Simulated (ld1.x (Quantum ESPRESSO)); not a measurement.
# A PAW potential for cobalt, from input to tests

Aim: build the potential from the settings below, then test how well it stands in for the atom: other configurations, scattering, ghost states and the plane-wave cutoff that it needs.

The numbers are computed with ld1.x (Quantum ESPRESSO) 7.5 (LDA (PW92), scalar-relativistic, spin-unpolarised reference atom).

**1. The atom and the settings**

The settings as typed:

* element: cobalt (Co, Z = 27)
* type: PAW
* frozen core: [Ar]
* valence charge: 9
* reference configuration: 3d7 4s2 4p0
* partial waves: 4s (bound): rcut 1.65, rcutus 2.05 bohr; 4s channel at 0.05 Ry: rcut 1.65, rcutus 2.05 bohr; 4p (bound, empty): rcut 1.70, rcutus 2.25 bohr; 4p channel at 3.25 Ry: rcut 1.70, rcutus 2.25 bohr; 3d (bound): rcut 0.95, rcutus 1.15 bohr; 3d channel at -0.25 Ry: rcut 0.95, rcutus 1.15 bohr; 4f channel at 0.2 Ry: rcut 1.95, rcutus 2.60 bohr; 4f channel at 0.7 Ry: rcut 1.95, rcutus 2.60 bohr
* local potential: all-electron potential smoothed inside 1.00 bohr (lloc = -2)
* core correction: a·sin(br)/r model core inside 0.60 bohr
* augmentation charge: PSQ, inside the norm-conserving radii

An earlier all-electron run gives the scale for the radii.

All-electron outer shells of the reference configuration (LDA (PW92), scalar-relativistic, ld1.x):

```csv
shell,level (eV),outermost node (bohr),outermost maximum (bohr)
3s,-101.87,0.31,0.67
3p,-65.52,0.28,0.68
3d,-8.46,–,0.66
4s,-5.67,0.96,2.29
4p,-1.39,1.05,3.21
```

**2. Generation**

Co.in

```
 &input
   title='Co', zed=27., rel=1, dft='PW', iswitch=3,
   config='[Ar] 3d7 4s2 4p0 4f-2',
   nld=4, rlderiv=2.85, eminld=-3.0, emaxld=5.0, deld=0.02
 /
 &inputp
   pseudotype=3, lpaw=.true., tm=.true., lloc=-2, rcloc=1.00,
   nlcc=.true., rcore=0.60,
   which_augfun='PSQ', rmatch_augfun_nc=.true.,
   file_pseudopw='Co.UPF', file_wfcaegen='ae.wfc', file_wfcncgen='nc.wfc', file_beta='beta', file_chi='chi', file_wfcusgen='us.wfc'
 /
8
4S  1  0   2.00   0.00  1.65  2.05  0.0
4S  1  0   0.00   0.05  1.65  2.05  0.0
4P  2  1   0.00   0.00  1.70  2.25  0.0
4P  2  1   0.00   3.25  1.70  2.25  0.0
3D  3  2   7.00   0.00  0.95  1.15  0.0
3D  3  2   0.00  -0.25  0.95  1.15  0.0
4F  4  3  -2.00   0.20  1.95  2.60  0.0
4F  4  3  -2.00   0.70  1.95  2.60  0.0
 &test
   configts(1)='3d7 4s2 4p0'
 /
```

Run with:

```console
$ ld1.x < Co.in > Co.out
```

The output, Co.out (without the banner and most projector matrices):

```text
     Program LD1 v.7.5
     --------------------------- All-electron run ----------------------------

     Co
     scalar relativistic calculation

     atomic number is 27.00
     dft =PW   lsd =0 sic =0 latt =0  beta=0.20 tr2=1.0E-14
     Exchange-correlation= PW
                           (   1   4   0   0   0   0   0)
     mesh =1193 r(mesh) =  99.89935 a.u. xmin = -7.00 dx = 0.01250
     1 Ry =  13.60569312 eV, c = 137.03599908

     n l     nl                  e(Ry)          e(Ha)          e(eV)
     1 0     1S 1( 2.00)      -556.8791      -278.4396     -7576.7263
     2 0     2S 1( 2.00)       -65.9344       -32.9672      -897.0829
     2 1     2P 1( 6.00)       -56.5530       -28.2765      -769.4428
     3 0     3S 1( 2.00)        -7.4875        -3.7438      -101.8728
     3 1     3P 1( 6.00)        -4.8153        -2.4077       -65.5155
     3 2     3D 1( 7.00)        -0.6219        -0.3109        -8.4612
     4 0     4S 1( 2.00)        -0.4170        -0.2085        -5.6737
     4 1     4P 1( 0.00)        -0.1019        -0.0509        -1.3864

     final scf error:  1.4E-15 reached in  26 iterations

     Etot =   -2781.554957 Ry,   -1390.777478 Ha,  -37844.983144 eV

     Ekin =    2816.198605 Ry,    1408.099303 Ha,   38316.333993 eV
     Encl =   -6668.366426 Ry,   -3334.183213 Ha,  -90727.747225 eV
     Eh   =    1184.410190 Ry,     592.205095 Ha,   16114.721579 eV
     Exc  =    -113.797326 Ry,     -56.898663 Ha,   -1548.291491 eV

     normalization and overlap integrals

     s(1S/1S) =  1.000000  <r> =   0.0563  <r2> =    0.0043  r(max) =   0.0370
     s(2S/2S) =  1.000000  <r> =   0.2560  <r2> =    0.0774  r(max) =   0.2131
     s(2P/2P) =  1.000000  <r> =   0.2252  <r2> =    0.0623  r(max) =   0.1723
     s(3S/3S) =  1.000000  <r> =   0.7752  <r2> =    0.6947  r(max) =   0.6731
     s(3P/3P) =  1.000000  <r> =   0.8170  <r2> =    0.7892  r(max) =   0.6816
     s(3D/3D) =  1.000000  <r> =   1.0710  <r2> =    1.5558  r(max) =   0.6648
     s(4S/4S) =  1.000000  <r> =   2.8691  <r2> =    9.6068  r(max) =   2.2914
     s(4P/4P) =  1.000000  <r> =   4.2681  <r2> =   22.0003  r(max) =   3.2113

     ------------------------ End of All-electron run ------------------------

     --------------------- Generating PAW atomic setup --------------------

      Generating local potential from pseudized AE potential:
      Matching radius rcloc =   1.0000
      Enforcing V''(0)=0 (lloc=-2)

      Local pseudo, rcloc= 1.004 Estimated cut-off energy=    31.29 Ry

      Computing core charge for nlcc:

       r > 0.60 : true rho core
       r < 0.60 : rho core = a sin(br)/r    a=  20.30  b=   3.08

      Integrated core pseudo-charge :   9.10
      Wfc-us  4S rcutus= 2.073  Estimated cut-off energy=    10.00 Ry
      Wfc-us  4S rcutus= 2.073  Estimated cut-off energy=    10.63 Ry
      Wfc-us  4P rcutus= 2.235  Estimated cut-off energy=    14.22 Ry
      Wfc-us  4P rcutus= 2.235  Estimated cut-off energy=    21.68 Ry
      Wfc-us  3D rcutus= 1.138  Estimated cut-off energy=    88.42 Ry
      Wfc-us  3D rcutus= 1.138  Estimated cut-off energy=    90.18 Ry
      Wfc-us  4F rcutus= 2.596  Estimated cut-off energy=    20.56 Ry
      Wfc-us  4F rcutus= 2.596  Estimated cut-off energy=    20.92 Ry

     Required augmentation: PSQ   radius:    2.600000

     Q pseudized with Bessel functions
     Expected ecutrho=     487.5621 due to l1=  2   l2=  3

     Estimated PAW energy = -156.679759 Ryd

     The PAW screened D coefficients
     0.68341     0.72437     0.00000     0.00000     0.00000     0.00000
     0.00000     0.00000
     0.72437     0.76806     0.00000     0.00000     0.00000     0.00000
     0.00000     0.00000
     0.00000     0.00000     0.13180     0.33590     0.00000     0.00000
     0.00000     0.00000
     0.00000     0.00000     0.33590     0.90041     0.00000     0.00000
     0.00000     0.00000
     0.00000     0.00000     0.00000     0.00000    -2.39936    -1.49320
     0.00000     0.00000
     0.00000     0.00000     0.00000     0.00000    -1.49320    -0.92809
     0.00000     0.00000
     0.00000     0.00000     0.00000     0.00000     0.00000     0.00000
    -0.00154    -0.00220
     0.00000     0.00000     0.00000     0.00000     0.00000     0.00000
    -0.00220    -0.00247

     The PAW descreened D coefficients (US)
     0.72209     0.73327     0.00000     0.00000     0.00000     0.00000
     0.00000     0.00000
     0.73327     0.74445     0.00000     0.00000     0.00000     0.00000
     0.00000     0.00000
     0.00000     0.00000     0.25616     0.46802     0.00000     0.00000
     0.00000     0.00000
     0.00000     0.00000     0.46802     0.82460     0.00000     0.00000
     0.00000     0.00000
     0.00000     0.00000     0.00000     0.00000     1.09755     0.77601
     0.00000     0.00000
     0.00000     0.00000     0.00000     0.00000     0.77601     0.54049
     0.00000     0.00000
     0.00000     0.00000     0.00000     0.00000     0.00000     0.00000
    -0.00340    -0.00203
     0.00000     0.00000     0.00000     0.00000     0.00000     0.00000
    -0.00203     0.00013

     ------------------- End of pseudopotential generation -------------------

     [... the all-electron block is printed once more ...]


     Computing logarithmic derivative in   2.85175
     Computing logarithmic derivative in   2.85175
     Computing the partial wave expansion
     R is outside the sphere for l=    0 j= 0.00
     R is outside the sphere for l=    0 j= 0.00
     R is outside the sphere for l=    1 j= 0.00
     R is outside the sphere for l=    1 j= 0.00
     R is outside the sphere for l=    2 j= 0.00
     R is outside the sphere for l=    2 j= 0.00
     R is outside the sphere for l=    3 j= 0.00
     R is outside the sphere for l=    3 j= 0.00

     ---------------------- Testing the pseudopotential ----------------------

     Co
     scalar relativistic calculation

     atomic number is 27.00   valence charge is  9.00
     dft = SLA  PW   NOGX NOGC   lsd =0 sic =0 latt =0  beta=0.20 tr2=1.0E-14
     mesh =1193 r(mesh) =  99.89935 xmin = -7.00 dx = 0.01250

     n l     nl             e AE (Ry)        e PS (Ry)    De AE-PS (Ry)
     3 2     3D   1( 7.00)       -0.62189       -0.62190        0.00001
     1 0     4S   1( 2.00)       -0.41701       -0.41701        0.00000
     2 1     4P   1( 0.00)       -0.10190       -0.10190       -0.00000

     eps = 7.0E-15  iter =  4

     Etot =   -2781.554957 Ry,   -1390.777478 Ha,  -37844.983144 eV
     Etotps =  -156.679797 Ry,     -78.339898 Ha,   -2131.737235 eV

     Ekin =     117.289922 Ry,      58.644961 Ha,    1595.810690 eV
     Encl =    -215.995812 Ry,    -107.997906 Ha,   -2938.772732 eV
     Ehrt =      55.823403 Ry,      27.911702 Ha,     759.516096 eV
     Ecxc =    -113.797311 Ry,     -56.898655 Ha,   -1548.291289 eV
     (Ecc =     -16.671130 Ry,      -8.335565 Ha,    -226.822278 eV)

     ---------------------- End of pseudopotential test ----------------------
```

Run time: 2.5 s. Hardware: 1 thread, shared host. This counts the later configuration tests of the new file too.

Partial waves on a coarse radial grid (AE all-electron, PS pseudo):

| r (bohr) | 3d AE | 3d PS |
| --- | --- | --- |
| 0.130 | 0.1434 | 0.0152 |
| 0.260 | 0.4798 | 0.1088 |
| 0.390 | 0.7562 | 0.3032 |
| 0.520 | 0.9053 | 0.5491 |
| 0.650 | 0.9505 | 0.7597 |
| 0.780 | 0.9312 | 0.8688 |
| 0.910 | 0.8782 | 0.8707 |
| 1.040 | 0.8106 | 0.8110 |
| 1.170 | 0.7388 | 0.7388 |
| 1.300 | 0.6683 | 0.6683 |
| 1.430 | 0.6019 | 0.6019 |
| 1.560 | 0.5407 | 0.5407 |
| 1.690 | 0.4850 | 0.4850 |
| 1.820 | 0.4348 | 0.4348 |
| 1.950 | 0.3897 | 0.3897 |
| 2.080 | 0.3493 | 0.3493 |
| 2.210 | 0.3132 | 0.3132 |
| 2.340 | 0.2809 | 0.2809 |
| 2.470 | 0.2520 | 0.2520 |
| 2.600 | 0.2261 | 0.2261 |
| 2.730 | 0.2030 | 0.2030 |
| 2.860 | 0.1823 | 0.1823 |
| 2.990 | 0.1638 | 0.1638 |
| 3.120 | 0.1471 | 0.1471 |
| 3.250 | 0.1322 | 0.1322 |
| 3.380 | 0.1189 | 0.1189 |

(Part 1 of 2 ends here.)
